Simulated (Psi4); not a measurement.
# InSiH4F (SMILES [F][InH][SiH3]) at HF/def2-SVP (core potential)

What is the vertical singlet–triplet gap of InSiH4F at HF/def2-SVP (core potential)? 

The calculation is run with Psi4 1.11.

3 further runs of the same task are left out: 3 set aside as unsound or not needed.

## (1) The structure to begin with

InSiH4F has 7 atoms, charge 0, and is taken as a singlet. As SMILES, `[F][InH][SiH3]`. Geometry: relaxed at PBE0-D4/def2-TZVP.

Bond lengths: F1–In2 1.968 Å, In2–Si3 2.558 Å, In2–H4 1.714 Å, Si3–H5 1.486 Å, Si3–H6 1.486 Å, Si3–H7 1.487 Å. Angles: F1–In2–Si3 109.2°, F1–In2–H4 109.4°, Si3–In2–H4 141.4°, In2–Si3–H5 109.2°, In2–Si3–H6 109.1°, In2–Si3–H7 111.4°, H5–Si3–H6 109.2°, H5–Si3–H7 109.0°, H6–Si3–H7 109.0°.

## (2) Energy and gradient at HF/def2-SVP (core potential)

File fh4insi.xyz:

```xyz
7
FH4InSi
F     -0.196000    -2.340000     1.298800
In    -0.756000    -1.164900    -0.176800
Si     0.528000     1.043100    -0.028600
H     -1.937800    -1.965900    -1.125300
H      1.986000     0.765900    -0.108800
H      0.226000     1.696000     1.272200
H      0.149800     1.965800    -1.131400
```

File fh4insi.py:

```python
import psi4

psi4.set_memory('1600 MB')
psi4.set_num_threads(1)
psi4.core.set_output_file('output.dat', False)

with open('fh4insi.xyz') as f:
    atoms = ''.join(f.readlines()[2:])
geom = psi4.geometry('0 1\n' + atoms + 'symmetry c1\nno_reorient\nno_com')

psi4.set_options(dict(basis='def2-SVP', reference='rhf', puream=True, e_convergence=1e-09, d_convergence=1e-08, scf_type='pk'))

result, w = psi4.gradient('hf', return_wfn=True)
print('gradient / Eh bohr^-1')
print(result.np.round(6))
print(f'energy = {w.energy():.10f} Eh')
for k, v in sorted(psi4.core.scalar_variables().items()):
    print(f'{k:45s} {v:18.10f}')
```

Run with:

```console
$ python fh4insi.py
```

output.dat:

```text
[...]
    !!!  WARNING: ECP capability is in beta. Please check occupations closely.  !!!
[...]
  Running in c1 symmetry.
[...]
  Nuclear repulsion =  168.681564706163954
[...]
  Multiplicity = 1
[...]
  Nalpha       = 24
  Nbeta        = 24
[...]
    Number of basis functions: 78
[...]
   @RHF iter   1:  -579.65260920499497   -1.79468e+00   5.69158e-03 DIIS/ADIIS
[...]
   @RHF iter  11:  -579.74452306674107   -3.52429e-12   2.65391e-09 DIIS
[...]
    Orbital Energies [Eh]
    ---------------------
    Doubly Occupied:
       1A    -68.768049     2A    -26.176093     3A     -6.140972
       4A     -5.405240     5A     -4.251139     6A     -4.250792
       7A     -4.250749     8A     -3.666728     9A     -3.658241
      10A     -3.657334    11A     -1.427133    12A     -1.053204
      13A     -1.049801    14A     -1.046861    15A     -1.043205
      16A     -1.041147    17A     -0.729933    18A     -0.589518
      19A     -0.547761    20A     -0.541382    21A     -0.498297
      22A     -0.497716    23A     -0.476331    24A     -0.383077
[...]
  @RHF Final Energy:  -579.74452306674107
   => Energetics <=
    Nuclear Repulsion Energy =            168.6815647061639538
    One-Electron Energy =               -1214.5507707738661338
    Two-Electron Energy =                 466.1246830009611699
    Total Energy =                       -579.7445230667410669
[...]
 Multipole Moments:
 ------------------------------------------------------------------------------------
     Multipole            Electronic (a.u.)      Nuclear  (a.u.)        Total (a.u.)
 ------------------------------------------------------------------------------------
 L = 1.  Multiply by 2.5417464519 to convert [e a0] to [Debye]
 Dipole X            :         18.2831101          -18.5646695           -0.2815594
 Dipole Y            :         54.6978059          -53.7772592            0.9205467
 Dipole Z            :        -13.2106186           12.2505276           -0.9600911
 Magnitude           :                                                    1.3595797
[...]
  -Total Gradient:
     Atom            X                  Y                   Z
    ------   -----------------  -----------------  -----------------
       1        0.000248091596     0.000588763783    -0.000085483268
       2        0.001180012134     0.007113442593    -0.003200591687
       3       -0.004055968989    -0.008502883659     0.000458688670
       4        0.002542751056     0.000750607294     0.002679422816
       5        0.001385420224    -0.000626264788    -0.000037904989
       6       -0.000474415690     0.000366074651     0.001435664670
       7       -0.000825890334     0.000310260125    -0.001249796214
[...]
```

The script printed:

```text
gradient / Eh bohr^-1
[[ 2.480e-04  5.890e-04 -8.500e-05]
 [ 1.180e-03  7.113e-03 -3.201e-03]
 [-4.056e-03 -8.503e-03  4.590e-04]
 [ 2.543e-03  7.510e-04  2.679e-03]
 [ 1.385e-03 -6.260e-04 -3.800e-05]
 [-4.740e-04  3.660e-04  1.436e-03]
 [-8.260e-04  3.100e-04 -1.250e-03]]
energy = -579.7445230667 Eh
CURRENT ENERGY                                   -579.7445230667
CURRENT REFERENCE ENERGY                         -579.7445230667
DD SOLVATION ENERGY                                 0.0000000000
HF KINETIC ENERGY                                 463.8413762209
HF POTENTIAL ENERGY                             -1043.5858992876
HF TOTAL ENERGY                                  -579.7445230667
HF VIRIAL RATIO                                     2.2498766880
NUCLEAR REPULSION ENERGY                          168.6815647062
ONE-ELECTRON ENERGY                             -1214.5507707739
PCM POLARIZATION ENERGY                             0.0000000000
PE ENERGY                                           0.0000000000
SCF ITERATION ENERGY                             -579.7445230667
SCF ITERATIONS                                     11.0000000000
SCF TOTAL ENERGY                                 -579.7445230667
TWO-ELECTRON ENERGY                               466.1246830010
```

Wall time 3.3 s (1 thread of AMD EPYC 9R45 (Zen 5), shared host); peak memory 0.26 GiB.

## (3) The triplet

File input.in:

```
memory 1600 mb

molecule mol {
  0 3
  F     -0.196000    -2.340000     1.298800
  In    -0.756000    -1.164900    -0.176800
  Si     0.528000     1.043100    -0.028600
  H     -1.937800    -1.965900    -1.125300
  H      1.986000     0.765900    -0.108800
  H      0.226000     1.696000     1.272200
  H      0.149800     1.965800    -1.131400
  symmetry c1
}

set globals {
  reference uhf
  puream true
  e_convergence 1e-09
  d_convergence 1e-08
  scf_type pk
  maxiter 100
}

e_tot, wfn = gradient("scf/def2-SVP", return_wfn=True)
oeprop(wfn, "MULLIKEN_CHARGES", "QUADRUPOLE", "DIPOLE", title="SCF")
```

Run with:

```console
$ psi4 -n 1 input.in input.out
```

input.out (excerpt; [...] marks lines left out):

```text
[...]
    !!!  WARNING: ECP capability is in beta. Please check occupations closely.  !!!
[...]
  Running in c1 symmetry.
[...]
  Nuclear repulsion =  168.681564706163954
[...]
  Multiplicity = 3
[...]
  Nalpha       = 25
  Nbeta        = 23
[...]
    Number of basis functions: 78
[...]
   @UHF iter   1:  -579.48707661379569   -1.63011e+00   5.71868e-03 DIIS/ADIIS
[...]
   @UHF iter  18:  -579.58859308007914   -2.61480e-12   5.76326e-09 DIIS
[...]
   @S^2 Observed:                2.007062810E+00
[...]
  @UHF Final Energy:  -579.58859308007914
   => Energetics <=
    Nuclear Repulsion Energy =            168.6815647061639538
    One-Electron Energy =               -1213.3379836862779939
    Two-Electron Energy =                 465.0678259000349044
    Total Energy =                       -579.5885930800791357
  UHF NO Occupations:
  HONO-2 :   23  A 1.9986416
  HONO-1 :   24  A 1.0000000
[...]
  -Total Gradient:
     Atom            X                  Y                   Z
    ------   -----------------  -----------------  -----------------
       1       -0.006055069551    -0.007372797746    -0.002738499291
       2        0.022897097113     0.041946763590     0.001180191559
       3       -0.026174734518    -0.044286160045    -0.003667793754
       4       -0.000953262508    -0.010527222528     0.005743570163
       5        0.003613385980     0.004117587108    -0.001566710692
       6        0.000710844065     0.005477241488     0.000670997588
       7        0.005961739420     0.010644588127     0.000378244428
[...]
 Multipole Moments:
 ------------------------------------------------------------------------------------
     Multipole            Electronic (a.u.)      Nuclear  (a.u.)        Total (a.u.)
 ------------------------------------------------------------------------------------
[...]
  Mulliken Charges: (a.u.)
   Center  Symbol    Alpha    Beta     Spin     Total
       1     F     4.82331  4.78404  0.03928 -0.60735
       2    IN    10.87671  9.70794  1.16876  0.41535
       3    SI     7.04990  6.47154  0.57836  0.47856
       4     H     0.58326  0.49319  0.09008 -0.07645
       5     H     0.56338  0.50520  0.05819 -0.06858
       6     H     0.56411  0.50479  0.05933 -0.06890
       7     H     0.53932  0.53331  0.00601 -0.07263
   Total alpha = 25.00000, Total beta = 23.00000, Total charge = -0.00000
    Psi4 run time: 0:00:02.80
```

It took 3.6 s on 1 thread of AMD EPYC 9R45 (Zen 5), shared host; peak memory 0.26 GiB.

## (4) Results

At HF/def2-SVP (core potential):

```
                                        quantity          value
                           singlet: total energy  -579.74452 Eh
                          singlet: dipole moment         3.46 D
                            singlet: HOMO energy      -10.42 eV
                            singlet: LUMO energy        0.57 eV
                          singlet: HOMO–LUMO gap       10.99 eV
               singlet: largest force on an atom     0.485 eV/Å
                           triplet: total energy  -579.58859 Eh
                          triplet: dipole moment         5.61 D
     triplet: HOMO energy (highest over α and β)       -5.85 eV
      triplet: LUMO energy (lowest over α and β)       -2.89 eV
                                   triplet: ⟨S²⟩          2.007
               triplet: largest force on an atom     2.652 eV/Å
vertical energy of the triplet above the singlet       4.243 eV
```

What this shows: At this shape the triplet lies 4.24 eV (409 kJ/mol) above the singlet. The largest force (singlet) is 0.49 eV/Å: the shape isn't a stationary point for this species at this level. Mulliken charges (triplet) run from -0.61 on F1 to +0.48 on Si3; they depend strongly on the basis.
